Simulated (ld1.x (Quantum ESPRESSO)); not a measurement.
**Pseudopotential generation for O: PAW, LDA (PW92)**

Aim: build the potential from the settings below, then test how well it stands in for the atom: other configurations, scattering, ghost states and the plane-wave cutoff that it needs.

Method: ld1.x (Quantum ESPRESSO) 7.5, LDA (PW92), scalar-relativistic.

## 1. Settings

Typed settings, in words:

- element: oxygen (O, Z = 8)
- type: PAW
- frozen core: [He]
- valence charge: 6
- reference configuration: 2s2 2p4
- partial waves: 2s (bound): rcut 0.90, rcutus 1.05 bohr; 2s channel at -1.1 Ry: rcut 0.90, rcutus 1.05 bohr; 2p (bound): rcut 1.00, rcutus 1.15 bohr; 2p channel at 2.8 Ry: rcut 1.00, rcutus 1.15 bohr; 3d channel at 0.25 Ry: rcut 1.10, rcutus 1.20 bohr
- local potential: all-electron potential smoothed inside 0.80 bohr (lloc = -1)
- core correction: Bessel-smoothed model core inside 1.00 bohr
- augmentation charge: PSQ, inside the norm-conserving radii

An earlier all-electron run gives the scale for the radii.

All-electron outer shells of the reference configuration (LDA (PW92), scalar-relativistic, ld1.x):

| shell | level (eV) | outermost node (bohr) | outermost maximum (bohr) |
| --- | --- | --- | --- |
| 1s | -510.87 | – | 0.13 |
| 2s | -23.75 | 0.28 | 0.88 |
| 2p | -9.20 | – | 0.82 |

## 2. Generation

The input, O.in:

```
 &input
   title='O', zed=8., rel=1, dft='PW', iswitch=3,
   config='[He] 2s2 2p4 3d-2',
   nld=3, rlderiv=1.30, eminld=-4.0, emaxld=5.0, deld=0.02
 /
 &inputp
   pseudotype=3, lpaw=.true., tm=.true., lloc=-1, rcloc=0.80,
   nlcc=.true., new_core_ps=.true., rcore=1.00,
   which_augfun='PSQ', rmatch_augfun_nc=.true.,
   file_pseudopw='O.UPF', file_wfcaegen='ae.wfc', file_wfcncgen='nc.wfc', file_beta='beta', file_chi='chi', file_wfcusgen='us.wfc'
 /
5
2S  1  0   2.00   0.00  0.90  1.05  0.0
2S  1  0   0.00  -1.10  0.90  1.05  0.0
2P  2  1   4.00   0.00  1.00  1.15  0.0
2P  2  1   0.00   2.80  1.00  1.15  0.0
3D  3  2  -2.00   0.25  1.10  1.20  0.0
 &test
   configts(1)='2s2 2p4'
 /
```

On the command line:

```
ld1.x < O.in > O.out
```

Output in O.out (without the banner and most projector matrices):

```text
     Program LD1 v.7.5

     !!!!!!!!!!!!!!!!!!! WARNING !!!!!!!!!!!!!!!!!!!!!!!
     Message from routine ld1_readin:
     US requires at least two energies per channel 3D
     !!!!!!!!!!!!!!!!!!!!!!!!!!!!!!!!!!!!!!!!!!!!!!!!!!!
     --------------------------- All-electron run ----------------------------

     O
     scalar relativistic calculation

     atomic number is  8.00
     dft =PW   lsd =0 sic =0 latt =0  beta=0.20 tr2=1.0E-14
     Exchange-correlation= PW
                           (   1   4   0   0   0   0   0)
     mesh =1095 r(mesh) =  99.04343 a.u. xmin = -7.00 dx = 0.01250
     1 Ry =  13.60569312 eV, c = 137.03599908

     n l     nl                  e(Ry)          e(Ha)          e(eV)
     1 0     1S 1( 2.00)       -37.5480       -18.7740      -510.8670
     2 0     2S 1( 2.00)        -1.7458        -0.8729       -23.7535
     2 1     2P 1( 4.00)        -0.6760        -0.3380        -9.1976

     final scf error:  1.3E-15 reached in  28 iterations

     Etot =    -149.052510 Ry,     -74.526255 Ha,   -2027.962713 eV

     Ekin =     148.546932 Ry,      74.273466 Ha,    2021.083973 eV
     Encl =    -354.760019 Ry,    -177.380009 Ha,   -4826.755947 eV
     Eh   =      72.705171 Ry,      36.352585 Ha,     989.204239 eV
     Exc  =     -15.544594 Ry,      -7.772297 Ha,    -211.494978 eV

     normalization and overlap integrals

     s(1S/1S) =  1.000000  <r> =   0.2007  <r2> =    0.0544  r(max) =   0.1298
     s(2S/2S) =  1.000000  <r> =   1.1472  <r2> =    1.6041  r(max) =   0.8786
     s(2P/2P) =  1.000000  <r> =   1.2642  <r2> =    2.1308  r(max) =   0.8151

     ------------------------ End of All-electron run ------------------------

     --------------------- Generating PAW atomic setup --------------------

      Generating local potential from pseudized AE potential:
      Matching radius rcloc =   0.8000

      Local pseudo, rcloc= 0.795 Estimated cut-off energy=    38.14 Ry

      Computing core charge for nlcc:

       r > 1.01 : true rho core
      Core charge pseudized with two Bessel functions
      Integrated core pseudo-charge :   0.02
      Wfc-us  2S rcutus= 1.047  Estimated cut-off energy=    42.13 Ry
      Wfc-us  2S rcutus= 1.047  Estimated cut-off energy=    43.60 Ry
      Wfc-us  2P rcutus= 1.157  Estimated cut-off energy=    57.50 Ry
      Wfc-us  2P rcutus= 1.157  Estimated cut-off energy=    83.91 Ry
      Wfc-us  3D rcutus= 1.186  Estimated cut-off energy=    72.31 Ry

     Required augmentation: PSQ   radius:    1.200000

     Q pseudized with Bessel functions
     Expected ecutrho=     353.5737 due to l1=  2   l2=  2

     Estimated PAW energy =  -40.166003 Ryd

     The PAW screened D coefficients
     2.87904     2.10924     0.00000     0.00000     0.00000
     2.10924     1.54564     0.00000     0.00000     0.00000
     0.00000     0.00000    -0.52234    -0.35167     0.00000
     0.00000     0.00000    -0.35167    -0.20796     0.00000
     0.00000     0.00000     0.00000     0.00000    -0.01159

     The PAW descreened D coefficients (US)
     1.19646     0.86403     0.00000     0.00000     0.00000
     0.86403     0.62415     0.00000     0.00000     0.00000
     0.00000     0.00000     0.91725     1.13328     0.00000
     0.00000     0.00000     1.13328     1.01026     0.00000
     0.00000     0.00000     0.00000     0.00000     0.09460

     ------------------- End of pseudopotential generation -------------------

     [... the all-electron block is printed once more ...]


     Computing logarithmic derivative in   1.30256
     Computing logarithmic derivative in   1.30256
     Computing the partial wave expansion
     R is outside the sphere for l=    0 j= 0.00
     R is outside the sphere for l=    0 j= 0.00
     R is outside the sphere for l=    1 j= 0.00
     R is outside the sphere for l=    1 j= 0.00
     R is outside the sphere for l=    2 j= 0.00

     ---------------------- Testing the pseudopotential ----------------------

     O
     scalar relativistic calculation

     atomic number is  8.00   valence charge is  6.00
     dft = SLA  PW   NOGX NOGC   lsd =0 sic =0 latt =0  beta=0.20 tr2=1.0E-14
     mesh =1095 r(mesh) =  99.04343 xmin = -7.00 dx = 0.01250

     n l     nl             e AE (Ry)        e PS (Ry)    De AE-PS (Ry)
     1 0     2S   1( 2.00)       -1.74585       -1.74586        0.00002
     2 1     2P   1( 4.00)       -0.67601       -0.67602        0.00001

     eps = 7.7E-17  iter =  4

     Etot =    -149.052510 Ry,     -74.526255 Ha,   -2027.962713 eV
     Etotps =   -40.166062 Ry,     -20.083031 Ha,    -546.487117 eV

     Ekin =      33.246143 Ry,      16.623072 Ha,     452.336821 eV
     Encl =     -85.177646 Ry,     -42.588823 Ha,   -1158.900914 eV
     Ehrt =      27.310030 Ry,      13.655015 Ha,     371.571893 eV
     Ecxc =     -15.544590 Ry,      -7.772295 Ha,    -211.494916 eV
     (Ecc =      -0.007611 Ry,      -0.003806 Ha,      -0.103557 eV)

     ---------------------- End of pseudopotential test ----------------------
```

It took 1.4 s on 1 thread of Neoverse-V1, shared host. This counts the later configuration tests of the new file too.

All-electron and pseudo partial waves u(r) = r·R(r), from the program's wave files:

```
r (bohr)   2p AE   2p PS    2s AE   2s PS
   0.060  0.0434  0.0124  -0.3667  0.1241
   0.120  0.1390  0.0486  -0.4146  0.2456
   0.180  0.2533  0.1062  -0.3038  0.3622
   0.240  0.3684  0.1813  -0.1238  0.4716
   0.300  0.4747  0.2689   0.0761  0.5720
   0.360  0.5678  0.3634   0.2691  0.6618
   0.420  0.6460  0.4591   0.4418  0.7402
   0.480  0.7093  0.5505   0.5881  0.8064
   0.540  0.7587  0.6331   0.7070  0.8603
   0.600  0.7952  0.7033   0.7992  0.9023
   0.660  0.8205  0.7589   0.8673  0.9329
   0.720  0.8361  0.7990   0.9141  0.9530
   0.780  0.8433  0.8241   0.9427  0.9635
   0.840  0.8437  0.8359   0.9560  0.9656
   0.900  0.8384  0.8365   0.9568  0.9602
   0.960  0.8284  0.8288   0.9475  0.9482
   1.020  0.8148  0.8154   0.9302  0.9302
   1.080  0.7982  0.7984   0.9067  0.9067
   1.140  0.7795  0.7795   0.8786  0.8786
   1.200  0.7590  0.7590   0.8471  0.8471
   1.260  0.7373  0.7373   0.8132  0.8132
   1.320  0.7148  0.7148   0.7778  0.7778
   1.380  0.6917  0.6917   0.7416  0.7416
   1.440  0.6683  0.6683   0.7052  0.7052
   1.500  0.6449  0.6449   0.6689  0.6689
   1.560  0.6216  0.6216   0.6332  0.6332
```

(Continued in part 2 of 2.)
